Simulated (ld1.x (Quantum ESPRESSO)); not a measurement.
# Pseudopotential generation for Ag: PAW, PBEsol, part 2 of 2

Aim: build the potential from the settings below, then test how well it stands in for the atom: other configurations, scattering, ghost states and the plane-wave cutoff that it needs.

ld1.x (Quantum ESPRESSO) 7.5; PBEsol, fully relativistic. The steps go on from the part before.

### 3 Configuration tests

Ag.test.in reads:

```
 &input
   title='Ag', zed=47., rel=2, dft='PBESOL', iswitch=2,
   config='[Kr] 4d10 5s0 5p1', rel_dist='average'
 /
 &test
   file_pseudo='Ag.UPF', nconf=8,
   configts(1)='4s2 4p6 4d10 5s0 5p1',
   configts(2)='4s2 4p6 4d10 5s1 5p0',
   configts(3)='4s2 4p6 4d10 5s0 5p0',
   configts(4)='4s2 4p6 4d9 5s0 5p0',
   configts(5)='4s2 4p6 4d10 5s0.5 5p0',
   configts(6)='4s2 4p6 4d9 5s2 5p0',
   configts(7)='4s2 4p5 4d10 5s1 5p0',
   configts(8)='4s2 4p6 4d9 5s1 5p1'
 /
```

Command:

```
$ ld1.x < Ag.test.in > Ag.test.out
```

Ag.test.out, the pseudopotential blocks, each with the warnings that came before it:

```text
     Warning: convergence not achieved
     ---------------------- Testing the pseudopotential ----------------------

     Ag
     dirac relativistic calculation

     atomic number is 47.00   valence charge is 19.00
     dft =SLA  PW   PSX  PSC   lsd =0 sic =0 latt =0  beta=0.20 tr2=1.0E-14
     mesh =1237 r(mesh) =  99.46963 xmin = -7.00 dx = 0.01250

     n l  j  nl             e AE (Ry)       e PS (Ry)    De AE-PS (Ry)
     1 0 0.5 4S   1( 2.00)       -7.12498       -7.12499        0.00001
     2 1 0.5 4P   1( 2.00)       -4.70755       -4.70757        0.00001
     2 1 1.5 4P   1( 4.00)       -4.33251       -4.33253        0.00001
     3 2 1.5 4D   1( 4.00)       -0.71971       -0.71972        0.00001
     3 2 2.5 4D   1( 6.00)       -0.67825       -0.67827        0.00002
     2 0 0.5 5S   1( 0.00)       -0.42450       -0.42450       -0.00000
     3 1 0.5 5P   1( 0.33)       -0.13093       -0.13093       -0.00000
     3 1 1.5 5P   1( 0.67)       -0.11996       -0.11996        0.00000

     eps = 2.2E-14  iter =201

     Etot =  -10629.131178 Ry,   -5314.565589 Ha, -144616.696969 eV
     Etotps =  -552.465201 Ry,    -276.232601 Ha,   -7516.671986 eV

     Ekin =     397.038959 Ry,     198.519480 Ha,    5401.990237 eV
     Encl =    -910.745039 Ry,    -455.372520 Ha,  -12391.317520 eV
     Ehrt =     254.855028 Ry,     127.427514 Ha,    3467.479302 eV
     Ecxc =    -293.614149 Ry,    -146.807074 Ha,   -3994.824006 eV
     (Ecc =      -0.579781 Ry,      -0.289890 Ha,      -7.888316 eV)

     ---------------------- End of pseudopotential test ----------------------

     ---------------------- Testing the pseudopotential ----------------------

     Ag
     [...]
     n l  j  nl             e AE (Ry)       e PS (Ry)    De AE-PS (Ry)
     1 0 0.5 4S   1( 2.00)       -6.97585       -6.97617        0.00032
     2 1 0.5 4P   1( 2.00)       -4.55745       -4.55771        0.00026
     2 1 1.5 4P   1( 4.00)       -4.18196       -4.18219        0.00023
     3 2 1.5 4D   1( 4.00)       -0.57272       -0.57277        0.00006
     3 2 2.5 4D   1( 6.00)       -0.53170       -0.53177        0.00007
     2 0 0.5 5S   1( 1.00)       -0.32498       -0.32495       -0.00004
     3 1 0.5 5P   1( 0.00)       -0.05511       -0.05510       -0.00001
     3 1 1.5 5P   1( 0.00)       -0.04665       -0.04665       -0.00000

     eps = 3.9E-15  iter = 77

     Etot =  -10629.419703 Ry,   -5314.709852 Ha, -144620.622561 eV
     Etotps =  -552.753720 Ry,    -276.376860 Ha,   -7520.597491 eV
     dEtot_ae =      -0.288526 Ry
     dEtot_ps =      -0.288519 Ry,   Delta E=      -0.000006 Ry

     [...]
     ---------------------- End of pseudopotential test ----------------------

     ---------------------- Testing the pseudopotential ----------------------

     Ag
     [...]
     n l  j  nl             e AE (Ry)       e PS (Ry)    De AE-PS (Ry)
     1 0 0.5 4S   1( 2.00)       -7.57951       -7.57932       -0.00019
     2 1 0.5 4P   1( 2.00)       -5.16304       -5.16289       -0.00015
     2 1 1.5 4P   1( 4.00)       -4.78841       -4.78828       -0.00013
     3 2 1.5 4D   1( 4.00)       -1.17492       -1.17488       -0.00004
     3 2 2.5 4D   1( 6.00)       -1.13317       -1.13315       -0.00002
     2 0 0.5 5S   1( 0.00)       -0.82559       -0.82561        0.00002
     3 1 0.5 5P   1( 0.00)       -0.46713       -0.46714        0.00000
     3 1 1.5 5P   1( 0.00)       -0.44740       -0.44741        0.00001

     eps = 1.0E-14  iter = 41

     Etot =  -10628.850270 Ry,   -5314.425135 Ha, -144612.875024 eV
     Etotps =  -552.184288 Ry,    -276.092144 Ha,   -7512.849973 eV
     dEtot_ae =       0.280908 Ry
     dEtot_ps =       0.280913 Ry,   Delta E=      -0.000005 Ry

     [...]
     ---------------------- End of pseudopotential test ----------------------

     ---------------------- Testing the pseudopotential ----------------------

     Ag
     [...]
     n l  j  nl             e AE (Ry)       e PS (Ry)    De AE-PS (Ry)
     1 0 0.5 4S   1( 2.00)       -8.63095       -8.63227        0.00133
     2 1 0.5 4P   1( 2.00)       -6.20507       -6.20621        0.00114
     2 1 1.5 4P   1( 4.00)       -5.82616       -5.82715        0.00100
     3 2 1.5 4D   1( 3.60)       -2.15010       -2.15060        0.00050
     3 2 2.5 4D   1( 5.40)       -2.10460       -2.10512        0.00051
     2 0 0.5 5S   1( 0.00)       -1.52179       -1.52178       -0.00000
     3 1 0.5 5P   1( 0.00)       -1.06603       -1.06595       -0.00008
     3 1 1.5 5P   1( 0.00)       -1.03228       -1.03239        0.00011

     eps = 3.7E-15  iter = 48

     Etot =  -10627.224872 Ry,   -5313.612436 Ha, -144590.760362 eV
     Etotps =  -550.558743 Ry,    -275.279371 Ha,   -7490.733301 eV
     dEtot_ae =       1.906305 Ry
     dEtot_ps =       1.906458 Ry,   Delta E=      -0.000153 Ry

     [...]
     ---------------------- End of pseudopotential test ----------------------

     ---------------------- Testing the pseudopotential ----------------------

     Ag
     [...]
     n l  j  nl             e AE (Ry)       e PS (Ry)    De AE-PS (Ry)
     1 0 0.5 4S   1( 2.00)       -7.26459       -7.26468        0.00009
     2 1 0.5 4P   1( 2.00)       -4.84714       -4.84722        0.00007
     2 1 1.5 4P   1( 4.00)       -4.47209       -4.47215        0.00007
     3 2 1.5 4D   1( 4.00)       -0.86150       -0.86151        0.00001
     3 2 2.5 4D   1( 6.00)       -0.82016       -0.82018        0.00003
     2 0 0.5 5S   1( 0.50)       -0.56650       -0.56649       -0.00002
     3 1 0.5 5P   1( 0.00)       -0.24894       -0.24892       -0.00001
     3 1 1.5 5P   1( 0.00)       -0.23465       -0.23465       -0.00001

     eps = 6.4E-15  iter = 65

     Etot =  -10629.197674 Ry,   -5314.598837 Ha, -144617.601699 eV
     Etotps =  -552.531698 Ry,    -276.265849 Ha,   -7517.576717 eV
     dEtot_ae =      -0.066496 Ry
     dEtot_ps =      -0.066497 Ry,   Delta E=       0.000000 Ry

     [...]
     ---------------------- End of pseudopotential test ----------------------
```

3 tests gave no usable energy difference (4s2 4p6 4d9 5s2 5p0; 4s2 4p5 4d10 5s1 5p0; 4s2 4p6 4d9 5s1 5p1); the test run stopped with "negative rho".

Excitation and ionisation energies from 4s2 4p6 4d10 5s0 5p1, with the error of the potential.

| valence configuration | charge | ΔE all-electron (eV) | error AE − PS (meV) |
| --- | --- | --- | --- |
| 4s2 4p6 4d10 5s1 5p0 | 0 | -3.926 | -0.1 |
| 4s2 4p6 4d10 5s0 5p0 | +1 | 3.822 | -0.1 |
| 4s2 4p6 4d9 5s0 5p0 | +2 | 25.937 | -2.1 |
| 4s2 4p6 4d10 5s0.5 5p0 | +0.5 | -0.905 | 0.0 |

### 4 Scattering by logarithmic derivatives

Taken from the files of the generation run. The phase is arctan(r·u′/u) with u = r·R, unwrapped, with energies in Ry. A pole is an energy at which the radial function vanishes at the test radius. The pseudo phase is shifted by a multiple of π to meet the all-electron one at the reference energy. Levels narrower than the energy grid can be missing from the poles. The last column is the largest difference on the grid between −1 and +1 Ry.

```tsv
channel	radius (bohr)	reference (Ry)	poles AE	poles PS	window around the reference with phases within 0.05 rad (Ry)	largest difference near zero (rad)
s	1.60	-0.42	-6.42	-6.42	below 3.7	0.001
p1/2	1.60	-0.13	-3.69	-3.69	the whole range	0.000
p3/2	1.60	-0.12	-3.17	-3.17	the whole range	0.000
d3/2	1.60	-0.72	1.48	1.48	the whole range	0.000
d5/2	1.60	-0.68	1.59	1.59	the whole range	0.000
```

Phases (rad) along the scan:

| E (Ry) | s AE | s PS | p3/2 AE | p3/2 PS |
| --- | --- | --- | --- | --- |
| -9.00 | 1.172 | 1.171 | 1.296 | 1.297 |
| -8.52 | 1.060 | 1.058 | 1.279 | 1.279 |
| -8.04 | 0.743 | 0.740 | 1.256 | 1.256 |
| -7.56 | -0.518 | -0.520 | 1.227 | 1.227 |
| -7.08 | -1.327 | -1.327 | 1.185 | 1.186 |
| -6.60 | -1.531 | -1.531 | 1.123 | 1.123 |
| -6.12 | -1.618 | -1.618 | 1.015 | 1.016 |
| -5.64 | -1.669 | -1.669 | 0.787 | 0.788 |
| -5.16 | -1.704 | -1.704 | 0.162 | 0.163 |
| -4.68 | -1.732 | -1.732 | -0.846 | -0.846 |
| -4.20 | -1.756 | -1.756 | -1.293 | -1.293 |
| -3.72 | -1.778 | -1.778 | -1.469 | -1.469 |
| -3.24 | -1.799 | -1.800 | -1.561 | -1.561 |
| -2.76 | -1.821 | -1.822 | -1.620 | -1.619 |
| -2.28 | -1.845 | -1.845 | -1.662 | -1.662 |
| -1.80 | -1.870 | -1.870 | -1.695 | -1.695 |
| -1.32 | -1.899 | -1.899 | -1.724 | -1.724 |
| -0.84 | -1.932 | -1.932 | -1.751 | -1.751 |
| -0.36 | -1.972 | -1.972 | -1.776 | -1.776 |
| 0.12 | -2.020 | -2.020 | -1.803 | -1.803 |
| 0.60 | -2.081 | -2.081 | -1.830 | -1.830 |
| 1.08 | -2.160 | -2.161 | -1.860 | -1.860 |
| 1.56 | -2.267 | -2.270 | -1.895 | -1.895 |
| 2.04 | -2.416 | -2.422 | -1.935 | -1.935 |
| 2.52 | -2.626 | -2.641 | -1.984 | -1.983 |
| 3.00 | -2.915 | -2.944 | -2.045 | -2.044 |
| 3.48 | -3.265 | -3.310 | -2.124 | -2.122 |
| 3.96 | -3.605 | -3.658 | -2.231 | -2.228 |
| 4.44 | -3.875 | -3.927 | -2.381 | -2.376 |
| 4.92 | -4.069 | -4.117 | -2.596 | -2.587 |

### 5 What came out

This closing draws on all 2 parts.

```
                                                quantity                                                 value
                                                 cutoffs                                        not determined
                                            bound ghosts                                        not determined
                            largest test error (AE − PS)  -2.1 meV, for 4s2 4p6 4d9 5s0 5p0 (3 tests unsolved)
largest phase difference near zero energy, channels read                                             0.001 rad
               density cutoff estimated by the generator                                                357 Ry
```

By total energies transferability is very good where solved: the largest error is 2.1 meV on 25.9 eV, for 4s2 4p6 4d9 5s0 5p0. The test run broke off, so later configurations gave nothing; the verdict rests on few tests. Ghosts could not be judged. Near zero energy the phases of the channels with partial waves agree within 0.001 rad. These are tests on the free atom; a crystal test is still owed.

Run time: the run behind this needed 5.6 s of wall time on one thread (processor not recorded).
